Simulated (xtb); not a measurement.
# CH4GaOS (SMILES C[O][Ga][SH]): GFN1-xTB, part 2 of 2

xtb 6.7.1. Earlier steps stand in the parts before.

**3. The quartet**

File struc.tmol:

```
$coord
     -0.968805892312      2.357830182957      0.952592042163  c
     -0.096300443311     -0.145792370515      0.779852177111  o
      0.817023089982     -3.276955175452      1.431127388702  ga
      2.207748134139     -5.073687877485     -2.486615018350  s
      0.486377709956      3.643051817576      0.248083245641  h
     -2.681030042052      2.573693598173     -0.181413707964  h
     -1.400154777519      2.854166749590      2.909951464789  h
      1.635123323855     -2.932325822104     -3.653577592090  h
$end
```

Launch:

```sh
$ xtb --grad --gfn 1 -u 3 -- struc.tmol > run.log
```

Log:

```text
* xtb version 6.7.1
   ID    Z sym.   atoms
    1    6 c      1
    2    8 o      2
    3   31 ga     3
    4   16 s      4
    5    1 h      5-8

           -------------------------------------------------
          |                Calculation Setup                |
           -------------------------------------------------

          program call               : xtb --grad --gfn 1 -u 3 -- struc.tmol
          coordinate file            : struc.tmol
          omp threads                :                     1

           -------------------------------------------------
          |                 G F N 1 - x T B                 |
           -------------------------------------------------

      * Hamiltonian:
        H0-scaling (s, p, d)           1.850000    2.250000    2.000000
        zeta-weighting                 0.000000
      * Dispersion:
        s8                             2.400000
        a1                             0.630000
        a2                             5.000000
        s9                             0.000000
      * Repulsion:
        kExp                           1.500000
        rExp                           1.000000
      * Coulomb:
        alpha                          2.000000
        third order                    atomic
        anisotropic                    false
      * Halogen bond correction:
        rad-scale                      1.300000
        damping                        0.440000

          ...................................................
          :                      SETUP                      :
          :.................................................:
          :  # basis functions                  36          :
          :  # atomic orbitals                  34          :
          :  # shells                           18          :
          :  # electrons                        23          :
          :  # halogen bonds                     0          :
          :  max. iterations                   250          :
          :  Hamiltonian                  GFN1-xTB          :
          :  restarted?                      false          :
          :  GBSA solvation                  false          :
          :  PC potential                    false          :
          :  electronic temp.          300.0000000     K    :
          :  accuracy                    1.0000000          :
          :  -> integral cutoff          0.2500000E+02      :
          :  -> integral neglect         0.1000000E-07      :
          :  -> SCF convergence          0.1000000E-05 Eh   :
          :  -> wf. convergence          0.2000000E-04 e    :
          :  Broyden damping             0.4000000          :
          :  net charge                          0          :
          :  unpaired electrons                  3          :
          ...................................................

 iter      E             dE          RMSdq      gap      omega  full diag
   1    -13.4987344 -0.134987E+02  0.742E+00    0.54       0.0  T
   2    -13.1829996  0.315735E+00  0.681E+00    1.91       1.0  T
   3    -13.3574155 -0.174416E+00  0.479E+00    0.91       1.0  T
   4    -13.7485340 -0.391118E+00  0.222E+00    0.22       1.0  T
   5    -13.5438424  0.204692E+00  0.423E+00    0.51       1.0  T
   6    -13.7416595 -0.197817E+00  0.193E+00    0.05       1.0  T
   7    -13.7770887 -0.354292E-01  0.109E+00    0.30       1.0  T
   8    -13.7872197 -0.101310E-01  0.938E-01    0.23       1.0  T
   9    -13.7900770 -0.285734E-02  0.780E-01    0.21       1.0  T
  10    -13.7845861  0.549093E-02  0.784E-01    0.04       1.0  T
  11    -13.7964864 -0.119003E-01  0.389E-01    0.05       1.0  T
  12    -13.7974797 -0.993257E-03  0.323E-01    0.11       1.0  T
  13    -13.7977863 -0.306602E-03  0.248E-01    0.10       1.0  T
  14    -13.7987241 -0.937822E-03  0.631E-02    0.08       1.0  T
  15    -13.7987679 -0.437995E-04  0.164E-02    0.08       2.2  T
  16    -13.7987702 -0.224978E-05  0.840E-03    0.08       4.2  T
  17    -13.7987707 -0.520395E-06  0.533E-03    0.08       6.6  T
  18    -13.7987710 -0.336523E-06  0.254E-03    0.08      13.9  T
  19    -13.7987711 -0.573053E-07  0.487E-04    0.08      72.6  T
  20    -13.7987711 -0.167008E-08  0.131E-04    0.08     270.2  T
  21    -13.7987711 -0.273198E-09  0.352E-05    0.08    1005.1  T

   *** convergence criteria satisfied after 21 iterations ***

         #    Occupation            Energy/Eh            Energy/eV
      -------------------------------------------------------------
         1        2.0000           -0.8585844             -23.3633
       ...           ...                  ...                  ...
         7        2.0000           -0.5142814             -13.9943
         8        2.0000           -0.4705172             -12.8034
         9        2.0000           -0.4444193             -12.0933
        10        1.9999           -0.4422578             -12.0344
        11        1.0001           -0.4236280             -11.5275
        12        1.0000           -0.3547336              -9.6528
        13        0.8171           -0.1360256              -3.7014 (HOMO)
        14        0.1829           -0.1331817              -3.6241 (LUMO)
        15        0.0000           -0.1236838              -3.3656
        16                         -0.0816197              -2.2210
        17                         -0.0805301              -2.1913
        18                         -0.0660578              -1.7975
       ...                                ...                  ...
        34                          0.6485722              17.6485
      -------------------------------------------------------------
                  HL-Gap            0.0028439 Eh            0.0774 eV
             Fermi-level           -0.2837500 Eh           -7.7212 eV

 SCC (total)                   0 d,  0 h,  0 min,  0.013 sec
 SCC setup                      ...        0 min,  0.000 sec (  0.630%)
 Dispersion                     ...        0 min,  0.000 sec (  0.256%)
 classical contributions        ...        0 min,  0.000 sec (  0.133%)
 integral evaluation            ...        0 min,  0.002 sec ( 18.412%)
 iterations                     ...        0 min,  0.006 sec ( 46.796%)
 molecular gradient             ...        0 min,  0.004 sec ( 32.410%)
 printout                       ...        0 min,  0.000 sec (  1.269%)

         :::::::::::::::::::::::::::::::::::::::::::::::::::::
         ::                     SUMMARY                     ::
         :::::::::::::::::::::::::::::::::::::::::::::::::::::
         :: total energy             -13.723421374069 Eh    ::
         :: gradient norm              0.094721770352 Eh/a0 ::
         :: HOMO-LUMO gap              0.077387702269 eV    ::
         ::.................................................::
         :: SCC energy               -13.798771067406 Eh    ::
         :: -> electrostatic           0.044622503427 Eh    ::
         :: repulsion energy           0.077609745884 Eh    ::
         :: dispersion energy         -0.002260052548 Eh    ::
         :: halogen bond corr.         0.000000000000 Eh    ::
         :: add. restraining           0.000000000000 Eh    ::
         :: total charge              -0.000000000000 e     ::
         :::::::::::::::::::::::::::::::::::::::::::::::::::::

           -------------------------------------------------
          |                Property Printout                |
           -------------------------------------------------

    * Orbital Energies and Occupations

         #    Occupation            Energy/Eh            Energy/eV
      -------------------------------------------------------------
         1        2.0000           -0.8585844             -23.3633
         2        2.0000           -0.7388202             -20.1043
         3        2.0000           -0.6338419             -17.2477
         4        2.0000           -0.5633818             -15.3304
         5        2.0000           -0.5500056             -14.9664
         6        2.0000           -0.5492906             -14.9470
         7        2.0000           -0.5142814             -13.9943
         8        2.0000           -0.4705172             -12.8034
         9        2.0000           -0.4444193             -12.0933
        10        1.9999           -0.4422578             -12.0344
        11        1.0001           -0.4236280             -11.5275
        12        1.0000           -0.3547336              -9.6528
        13        0.8171           -0.1360256              -3.7014 (HOMO)
        14        0.1829           -0.1331817              -3.6241 (LUMO)
        15        0.0000           -0.1236838              -3.3656
        16                         -0.0816197              -2.2210
        17                         -0.0805301              -2.1913
        18                         -0.0660578              -1.7975
        19                         -0.0548170              -1.4916
        20                         -0.0361179              -0.9828
        21                         -0.0352918              -0.9603
        22                         -0.0299258              -0.8143
        23                         -0.0291385              -0.7929
        24                          0.0104846               0.2853
       ...                                ...                  ...
        34                          0.6485722              17.6485
      -------------------------------------------------------------
                  HL-Gap            0.0028439 Eh            0.0774 eV
             Fermi-level           -0.2837500 Eh           -7.7212 eV

  Mulliken/CM5 charges         n(s)   n(p)   n(d)
     1c     0.18812  0.06861   0.976  2.836  0.000
     2o    -0.49422 -0.58991   1.649  4.845  0.000
     3ga    0.29649  0.33404   1.471  0.949  0.283
     4s    -0.03608 -0.10723   1.926  3.764  0.346
     5h     0.01044  0.06947   0.990  0.000  0.000
     6h     0.00892  0.06794   0.991  0.000  0.000
     7h     0.00694  0.06566   0.993  0.000  0.000
     8h     0.01940  0.09142   0.981  0.000  0.000

Wiberg/Mayer (AO) data.
largest (>0.10) Wiberg bond orders for each atom

 ---------------------------------------------------------------------------
     #   Z sym  total        # sym  WBO       # sym  WBO       # sym  WBO
 ---------------------------------------------------------------------------
     1   6 c    3.932 --     7 h    0.975     5 h    0.959     2 o    0.959
                             6 h    0.958
     2   8 o    2.191 --     3 ga   1.044     1 c    0.959     4 s    0.142
     3  31 ga   2.195 --     2 o    1.044     4 s    1.000
     4  16 s    2.135 --     3 ga   1.000     8 h    0.879     2 o    0.142
     5   1 h    1.034 --     1 c    0.959
     6   1 h    1.040 --     1 c    0.958
     7   1 h    1.014 --     1 c    0.975
     8   1 h    0.981 --     4 s    0.879
 ---------------------------------------------------------------------------

Topologies differ in total number of bonds
Writing topology from bond orders to xtbtopo.mol

 dipole moment from electron density (au)
     X       Y       Z
  -0.1487   0.2652   0.4722  total (Debye):    1.427

           -------------------------------------------------
          | TOTAL ENERGY              -13.723421374069 Eh   |
          | GRADIENT NORM               0.094721770352 Eh/α |
          | HOMO-LUMO GAP               0.077387702269 eV   |
           -------------------------------------------------

------------------------------------------------------------------------
------------------------------------------------------------------------
 total:
 * wall-time:     0 d,  0 h,  0 min,  0.021 sec
 *  cpu-time:     0 d,  0 h,  0 min,  0.021 sec
 * ratio c/w:     0.997 speedup
 SCF:
 * wall-time:     0 d,  0 h,  0 min,  0.013 sec
 *  cpu-time:     0 d,  0 h,  0 min,  0.013 sec
 * ratio c/w:     0.995 speedup
```

Standard error:

```text
normal termination of xtb
```

Wall time 0.043 s (1 thread of Intel Xeon Platinum 8259CL at 2.50GHz (Skylake/Cascade Lake), shared host).

**4. Summary of results**

What follows sums up all 2 parts.

Level: GFN1-xTB.

| quantity | value |
| --- | --- |
| doublet: total energy | -14.00478 Eh |
| doublet: dipole moment | 2.47 D |
| doublet: HOMO energy (partly filled) | -9.46 eV |
| doublet: LUMO energy | -3.66 eV |
| doublet: dispersion energy | -5.93 kJ/mol |
| doublet: largest force on an atom | 1.692 eV/Å |
| quartet: total energy | -13.72342 Eh |
| quartet: dipole moment | 1.43 D |
| quartet: HOMO energy (partly filled) | -3.70 eV |
| quartet: LUMO energy | -3.62 eV |
| quartet: dispersion energy | -5.93 kJ/mol |
| quartet: largest force on an atom | 3.112 eV/Å |
| vertical energy of the quartet above the doublet | 7.656 eV |

What this shows: The method runs without spin polarisation, so open shells lack the exchange term that lowers high spin: such gaps come out too high and can have the wrong sign. The largest force (doublet) is 1.69 eV/Å: the shape isn't a stationary point for this species at this level. At this shape the quartet lies 7.66 eV (739 kJ/mol) above the doublet.
